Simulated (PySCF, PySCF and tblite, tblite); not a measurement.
# C6H6S: conformers and averaged spectra, part 3 of 3

PySCF and tblite. Atoms count from 0. Earlier steps stand in the parts before.

## (14) Shieldings, conformer 1: PBE0/pcSseg-1 in acetone

The job: settings as JSON, then the geometry in Å.

```
{"job": {"xc": "PBE0", "basis": "pcSseg-1", "solvent": "acetone", "kind": "nmr", "pop": false}, "charge": 0, "multiplicity": 1}
S      2.740834     0.712291    -0.406916
C      1.041327     0.288003    -0.179248
C      0.626627    -0.876511     0.478097
C     -0.731276    -1.146182     0.631834
C     -1.690343    -0.262088     0.140939
C     -1.277237     0.899254    -0.511322
C      0.077067     1.175697    -0.674759
H      3.256292    -0.440423     0.068631
H      1.367155    -1.575504     0.874780
H     -1.039358    -2.060082     1.145806
H     -2.753773    -0.477161     0.265051
H     -2.017648     1.600720    -0.903618
H      0.390988     2.084826    -1.193873
```

The log of the run:

```text
coarse grid: 11864 points
cycle   1  E = -629.9070790150  dE =  1.088e+00  |g| = 3.065e-01  |ddm| = 3.625e+00
cycle   2  E = -629.9084327529  dE = -1.354e-03  |g| = 3.183e-01  |ddm| = 7.164e-01
cycle   3  E = -629.9345159812  dE = -2.608e-02  |g| = 5.394e-02  |ddm| = 3.125e-01
cycle   4  E = -629.9350951494  dE = -5.792e-04  |g| = 3.038e-02  |ddm| = 8.201e-02
cycle   5  E = -629.9353367170  dE = -2.416e-04  |g| = 6.617e-03  |ddm| = 3.417e-02
cycle   6  E = -629.9353479255  dE = -1.121e-05  |g| = 1.447e-03  |ddm| = 8.778e-03
cycle   7  E = -629.9353483100  dE = -3.846e-07  |g| = 3.743e-04  |ddm| = 1.368e-03
final grid: 111232 points
cycle   8  E = -629.9797067026  dE = -2.305e-05  |g| = 7.553e-03  |ddm| = 4.227e-02
cycle   9  E = -629.9797020622  dE =  4.640e-06  |g| = 8.702e-03  |ddm| = 1.732e-02
cycle  10  E = -629.9797221118  dE = -2.005e-05  |g| = 4.558e-04  |ddm| = 9.250e-03
cycle  11  E = -629.9797221457  dE = -3.386e-08  |g| = 2.690e-04  |ddm| = 6.492e-04
cycle  12  E = -629.9797221651  dE = -1.948e-08  |g| = 3.329e-05  |ddm| = 2.593e-04
cycle  13  E = -629.9797221654  dE = -2.259e-10  |g| = 1.657e-05  |ddm| = 5.103e-05
converged SCF energy = -629.9797221654

GIAO shielding tensors (ppm)
atom      isotropic    diamagn.    paramagn.     s11        s22        s33       span
  0 S      518.947    1054.755    -535.808    340.833    408.673    807.335    466.502
  1 C       42.505     262.152    -219.648    -54.813     28.907    153.420    208.233
  2 C       51.716     251.595    -199.879    -49.679     49.990    154.838    204.517
  3 C       48.987     253.601    -204.614    -61.788     34.796    173.954    235.742
  4 C       54.743     253.462    -198.719    -53.489     38.403    179.314    232.803
  5 C       49.402     253.099    -203.696    -61.508     34.298    175.416    236.924
  6 C       53.220     250.818    -197.598    -52.103     44.161    167.603    219.706
  7 H       26.818      28.282      -1.465     19.768     25.585     35.101     15.332
  8 H       23.832      31.973      -8.140     19.495     23.367     28.635      9.141
  9 H       23.745      30.045      -6.300     20.398     24.315     26.522      6.124
 10 H       23.931      29.916      -5.984     20.820     24.766     26.208      5.388
 11 H       23.706      29.637      -5.931     20.343     24.382     26.392      6.050
 12 H       23.829      30.635      -6.807     19.596     23.094     28.795      9.199
```

It took 17 s on 1 thread of Arm Neoverse V1, shared host; peak memory 0.93 GiB.

Key values: HOMO -6.45 eV, LUMO -0.41 eV; dipole 1.60 D.

## (15) Single-point energy, conformer 1: PBE0/def2-TZVP in acetone

Changed since step 14:

```diff
@@ -1,2 +1,2 @@
-{"job": {"xc": "PBE0", "basis": "pcSseg-1", "solvent": "acetone", "kind": "nmr", "pop": false}, "charge": 0, "multiplicity": 1}
+{"job": {"xc": "PBE0", "basis": "def2-TZVP", "solvent": "acetone", "kind": "sp"}, "charge": 0, "multiplicity": 1}
 S      2.740834     0.712291    -0.406916
```

The log of the run:

```text
coarse grid: 11864 points
cycle   1  E = -630.1010145972  dE =  1.075e+00  |g| = 3.410e-01  |ddm| = 3.158e+00
cycle   2  E = -630.0993775473  dE =  1.637e-03  |g| = 3.573e-01  |ddm| = 7.684e-01
cycle   3  E = -630.1325964983  dE = -3.322e-02  |g| = 5.499e-02  |ddm| = 2.724e-01
cycle   4  E = -630.1330994302  dE = -5.029e-04  |g| = 3.636e-02  |ddm| = 8.415e-02
cycle   5  E = -630.1334435399  dE = -3.441e-04  |g| = 7.906e-03  |ddm| = 3.545e-02
cycle   6  E = -630.1334593471  dE = -1.581e-05  |g| = 2.018e-03  |ddm| = 1.335e-02
cycle   7  E = -630.1334601143  dE = -7.673e-07  |g| = 2.503e-04  |ddm| = 2.072e-03
final grid: 111232 points
cycle   8  E = -630.1200085004  dE = -4.505e-05  |g| = 8.571e-03  |ddm| = 1.137e-01
cycle   9  E = -630.1200013660  dE =  7.134e-06  |g| = 9.693e-03  |ddm| = 1.600e-02
cycle  10  E = -630.1200252196  dE = -2.385e-05  |g| = 7.632e-04  |ddm| = 9.336e-03
cycle  11  E = -630.1200253243  dE = -1.047e-07  |g| = 3.926e-04  |ddm| = 7.748e-04
cycle  12  E = -630.1200253660  dE = -4.166e-08  |g| = 6.371e-05  |ddm| = 3.218e-04
cycle  13  E = -630.1200253669  dE = -9.674e-10  |g| = 1.618e-05  |ddm| = 8.025e-05
converged SCF energy = -630.1200253669
```

Run time: 19 s. Hardware: 1 thread of Arm Neoverse V1, shared host; peak memory 0.93 GiB.

Key values: HOMO -6.39 eV, LUMO -0.41 eV; dipole 1.49 D.

## (16) Averages: properties at PBE0/pcSseg-1 in acetone

The job: settings as JSON, then the geometry in Å.

```
{"job": {"study": "conf", "smiles": "Sc1ccccc1", "search": {"seed": 3472, "n_embed": 90, "ff_keep": 14, "window": 4.0, "nmax": 5, "temps": [150, 200, 250, 298.15, 400], "t_ref": 298.15, "order": 0.002, "geom": true}, "level": {"nmr": {"xc": "PBE0", "basis": "pcSseg-1", "solvent": "acetone"}, "sp": {"xc": "PBE0", "basis": "def2-TZVP", "solvent": "acetone"}}, "kind": "conf"}, "charge": 0, "multiplicity": 1}
S      2.740834     0.712291    -0.406916
C      1.041327     0.288003    -0.179248
C      0.626627    -0.876511     0.478097
C     -0.731276    -1.146182     0.631834
C     -1.690343    -0.262088     0.140939
C     -1.277237     0.899254    -0.511322
C      0.077067     1.175697    -0.674759
H      3.256292    -0.440423     0.068631
H      1.367155    -1.575504     0.874780
H     -1.039358    -2.060082     1.145806
H     -2.753773    -0.477161     0.265051
H     -2.017648     1.600720    -0.903618
H      0.390988     2.084826    -1.193873
```

The log of the run:

```text
conformer  sym    E(xTB)   E(DFT)   G(298.15 K)  weight  dipole/D
    1     C1      0.000    0.000    0.000   1.0000    1.491

mean shielding (ppm) by class
class atoms           150 K      200 K      250 K   298.15 K      400 K
  0 S  0            518.947    518.947    518.947    518.947    518.947
  1 C  1             42.505     42.505     42.505     42.505     42.505
  2 C  2,6           52.468     52.468     52.468     52.468     52.468
  3 C  3,5           49.194     49.194     49.194     49.194     49.194
  4 C  4             54.743     54.743     54.743     54.743     54.743
  5 H  7             26.818     26.818     26.818     26.818     26.818
  6 H  8,12           23.83      23.83      23.83      23.83      23.83
  7 H  9,11          23.725     23.725     23.725     23.725     23.725
  8 H  10            23.931     23.931     23.931     23.931     23.931
```

Run time: 36 s. Hardware: 1 thread of Arm Neoverse V1, shared host. This counts the runs that the step sums up.

Against the first level, at 298 K (shifts, ppm; largest changes first):

```csv
atoms,PBE0/pcSseg-1,PBE0/pcSseg-1 in acetone,change
S0,-4,-24,-20
"C2, C6",131.1,133.0,+1.9
C4,128.8,130.7,+1.9
"C3, C5",134.6,136.2,+1.7
H7,3.55,4.42,+0.88
"H8, H12",7.12,7.41,+0.29
C1,142.7,142.9,+0.3
"H9, H11",7.27,7.52,+0.24
H10,7.08,7.31,+0.23
```

Weights: from PBE0/def2-TZVP energies 1: 100 %; from PBE0/def2-TZVP in acetone energies 1: 100 % (with a dispersion term where the level has one and the same thermal terms, so they don't follow from the SCF energies alone). Times: 35 s and 36 s.

## (17) Shieldings, conformer 1: PBE0/pcSseg-1 in water

Changed since step 15:

```diff
@@ -1,2 +1,2 @@
-{"job": {"xc": "PBE0", "basis": "def2-TZVP", "solvent": "acetone", "kind": "sp"}, "charge": 0, "multiplicity": 1}
+{"job": {"xc": "PBE0", "basis": "pcSseg-1", "solvent": "water", "kind": "nmr", "pop": false}, "charge": 0, "multiplicity": 1}
 S      2.740834     0.712291    -0.406916
```

The log of the run:

```text
coarse grid: 11864 points
cycle   1  E = -629.9078266526  dE =  1.088e+00  |g| = 3.055e-01  |ddm| = 3.625e+00
cycle   2  E = -629.9093819905  dE = -1.555e-03  |g| = 3.162e-01  |ddm| = 7.081e-01
cycle   3  E = -629.9350875485  dE = -2.571e-02  |g| = 5.367e-02  |ddm| = 3.085e-01
cycle   4  E = -629.9356623020  dE = -5.748e-04  |g| = 3.009e-02  |ddm| = 8.110e-02
cycle   5  E = -629.9358990113  dE = -2.367e-04  |g| = 6.505e-03  |ddm| = 3.360e-02
cycle   6  E = -629.9359098198  dE = -1.081e-05  |g| = 1.439e-03  |ddm| = 8.623e-03
cycle   7  E = -629.9359102012  dE = -3.814e-07  |g| = 3.781e-04  |ddm| = 1.366e-03
final grid: 111232 points
cycle   8  E = -629.9802645355  dE = -2.312e-05  |g| = 7.536e-03  |ddm| = 4.236e-02
cycle   9  E = -629.9802601209  dE =  4.415e-06  |g| = 8.643e-03  |ddm| = 1.717e-02
cycle  10  E = -629.9802798826  dE = -1.976e-05  |g| = 4.501e-04  |ddm| = 9.130e-03
cycle  11  E = -629.9802799157  dE = -3.306e-08  |g| = 2.653e-04  |ddm| = 6.378e-04
cycle  12  E = -629.9802799346  dE = -1.891e-08  |g| = 3.316e-05  |ddm| = 2.542e-04
cycle  13  E = -629.9802799349  dE = -2.392e-10  |g| = 1.603e-05  |ddm| = 5.155e-05
converged SCF energy = -629.9802799349

GIAO shielding tensors (ppm)
atom      isotropic    diamagn.    paramagn.     s11        s22        s33       span
  0 S      520.165    1054.783    -534.617    342.263    409.885    808.348    466.085
  1 C       42.540     262.180    -219.640    -54.826     29.036    153.409    208.235
  2 C       51.615     251.539    -199.924    -49.768     49.489    155.125    204.892
  3 C       48.916     253.601    -204.685    -61.869     34.550    174.067    235.935
  4 C       54.682     253.458    -198.776    -53.569     38.196    179.420    232.990
  5 C       49.372     253.084    -203.712    -61.527     34.130    175.513    237.039
  6 C       53.192     250.817    -197.625    -52.132     44.066    167.641    219.774
  7 H       26.752      28.227      -1.475     19.694     25.487     35.074     15.380
  8 H       23.801      31.942      -8.140     19.453     23.347     28.604      9.151
  9 H       23.724      30.036      -6.312     20.373     24.301     26.499      6.125
 10 H       23.914      29.910      -5.997     20.799     24.754     26.188      5.390
 11 H       23.689      29.629      -5.940     20.320     24.372     26.375      6.055
 12 H       23.814      30.635      -6.821     19.577     23.084     28.780      9.203
```

Wall time 14 s (1 thread of Arm Neoverse V1, shared host); peak memory 0.93 GiB.

Key values: HOMO -6.46 eV, LUMO -0.41 eV; dipole 1.64 D.

## (18) Single-point energy, conformer 1: PBE0/def2-TZVP in water

Changed since step 17:

```diff
@@ -1,2 +1,2 @@
-{"job": {"xc": "PBE0", "basis": "pcSseg-1", "solvent": "water", "kind": "nmr", "pop": false}, "charge": 0, "multiplicity": 1}
+{"job": {"xc": "PBE0", "basis": "def2-TZVP", "solvent": "water", "kind": "sp"}, "charge": 0, "multiplicity": 1}
 S      2.740834     0.712291    -0.406916
```

The log of the run:

```text
coarse grid: 11864 points
cycle   1  E = -630.1017270727  dE =  1.074e+00  |g| = 3.401e-01  |ddm| = 3.158e+00
cycle   2  E = -630.1004381861  dE =  1.289e-03  |g| = 3.546e-01  |ddm| = 7.777e-01
cycle   3  E = -630.1331188501  dE = -3.268e-02  |g| = 5.485e-02  |ddm| = 2.686e-01
cycle   4  E = -630.1336224905  dE = -5.036e-04  |g| = 3.604e-02  |ddm| = 8.284e-02
cycle   5  E = -630.1339603200  dE = -3.378e-04  |g| = 7.747e-03  |ddm| = 3.543e-02
cycle   6  E = -630.1339754832  dE = -1.516e-05  |g| = 1.999e-03  |ddm| = 1.342e-02
cycle   7  E = -630.1339762367  dE = -7.535e-07  |g| = 2.587e-04  |ddm| = 2.136e-03
final grid: 111232 points
cycle   8  E = -630.1205205761  dE = -4.512e-05  |g| = 8.560e-03  |ddm| = 1.141e-01
cycle   9  E = -630.1205137221  dE =  6.854e-06  |g| = 9.633e-03  |ddm| = 1.594e-02
cycle  10  E = -630.1205372493  dE = -2.353e-05  |g| = 7.524e-04  |ddm| = 9.268e-03
cycle  11  E = -630.1205373512  dE = -1.019e-07  |g| = 3.869e-04  |ddm| = 7.706e-04
cycle  12  E = -630.1205373915  dE = -4.037e-08  |g| = 6.324e-05  |ddm| = 3.152e-04
cycle  13  E = -630.1205373925  dE = -9.577e-10  |g| = 1.554e-05  |ddm| = 8.134e-05
converged SCF energy = -630.1205373925
```

It took 17 s on 1 thread of Arm Neoverse V1, shared host; peak memory 0.93 GiB.

Key values: HOMO -6.40 eV, LUMO -0.42 eV; dipole 1.52 D.

## (19) The ensemble: properties at PBE0/pcSseg-1 in water

The job: settings as JSON, then the geometry in Å.

```
{"job": {"study": "conf", "smiles": "Sc1ccccc1", "search": {"seed": 3472, "n_embed": 90, "ff_keep": 14, "window": 4.0, "nmax": 5, "temps": [150, 200, 250, 298.15, 400], "t_ref": 298.15, "order": 0.002, "geom": true}, "level": {"nmr": {"xc": "PBE0", "basis": "pcSseg-1", "solvent": "water"}, "sp": {"xc": "PBE0", "basis": "def2-TZVP", "solvent": "water"}}, "kind": "conf"}, "charge": 0, "multiplicity": 1}
S      2.740834     0.712291    -0.406916
C      1.041327     0.288003    -0.179248
C      0.626627    -0.876511     0.478097
C     -0.731276    -1.146182     0.631834
C     -1.690343    -0.262088     0.140939
C     -1.277237     0.899254    -0.511322
C      0.077067     1.175697    -0.674759
H      3.256292    -0.440423     0.068631
H      1.367155    -1.575504     0.874780
H     -1.039358    -2.060082     1.145806
H     -2.753773    -0.477161     0.265051
H     -2.017648     1.600720    -0.903618
H      0.390988     2.084826    -1.193873
```

The log of the run:

```text
conformer  sym    E(xTB)   E(DFT)   G(298.15 K)  weight  dipole/D
    1     C1      0.000    0.000    0.000   1.0000    1.521

mean shielding (ppm) by class
class atoms           150 K      200 K      250 K   298.15 K      400 K
  0 S  0            520.165    520.165    520.165    520.165    520.165
  1 C  1              42.54      42.54      42.54      42.54      42.54
  2 C  2,6           52.404     52.404     52.404     52.404     52.404
  3 C  3,5           49.144     49.144     49.144     49.144     49.144
  4 C  4             54.682     54.682     54.682     54.682     54.682
  5 H  7             26.752     26.752     26.752     26.752     26.752
  6 H  8,12          23.808     23.808     23.808     23.808     23.808
  7 H  9,11          23.707     23.707     23.707     23.707     23.707
  8 H  10            23.913     23.913     23.913     23.913     23.913
```

It took 31 s on 1 thread of Arm Neoverse V1, shared host. This counts the runs that the step sums up.

Against the first level, at 298 K (shifts, ppm; largest changes first):

```csv
atoms,PBE0/pcSseg-1,PBE0/pcSseg-1 in water,change
S0,-4,-25,-21
"C2, C6",131.1,133.1,+2.0
C4,128.8,130.8,+2.0
"C3, C5",134.6,136.4,+1.8
H7,3.55,4.49,+0.94
"H8, H12",7.12,7.43,+0.31
C1,142.7,143.0,+0.3
"H9, H11",7.27,7.53,+0.26
H10,7.08,7.33,+0.25
```

Weights: from PBE0/def2-TZVP energies 1: 100 %; from PBE0/def2-TZVP in water energies 1: 100 % (with a dispersion term where the level has one and the same thermal terms, so they don't follow from the SCF energies alone). Times: 35 s and 31 s.

## (20) Summary of results

The summary covers parts 1 to 3.

| quantity | value |
| --- | --- |
| conformers | 1; the first in weight is no. 1 (C1), 100 % at 298 K |
| root-mean-square dipole | 1.09 D |
| averaged ¹³C shifts (PBE0/pcSseg-1) | 142.7, 134.6, 131.1, 128.8 ppm |
| averaged ¹H shifts (PBE0/pcSseg-1) | 7.27, 7.12, 7.08, 3.55 ppm |

What this shows: The search found one conformer in the window, so the averages are its own values. Protons on O, N, S or Se exchange and bind to solvent, so their values hold for the lone molecule only. Between PBE0/pcSseg-1 and PBE0/pcSseg-1 in cyclohexane, S0 changes most, by 8 ppm. Going from PBE0/pcSseg-1 to PBE0/pcSseg-1 in chloroform moves S0 most, by 15 ppm. Going from PBE0/pcSseg-1 to PBE0/pcSseg-1 in acetone moves S0 most, by 20 ppm. Going from PBE0/pcSseg-1 to PBE0/pcSseg-1 in water moves S0 most, by 21 ppm.
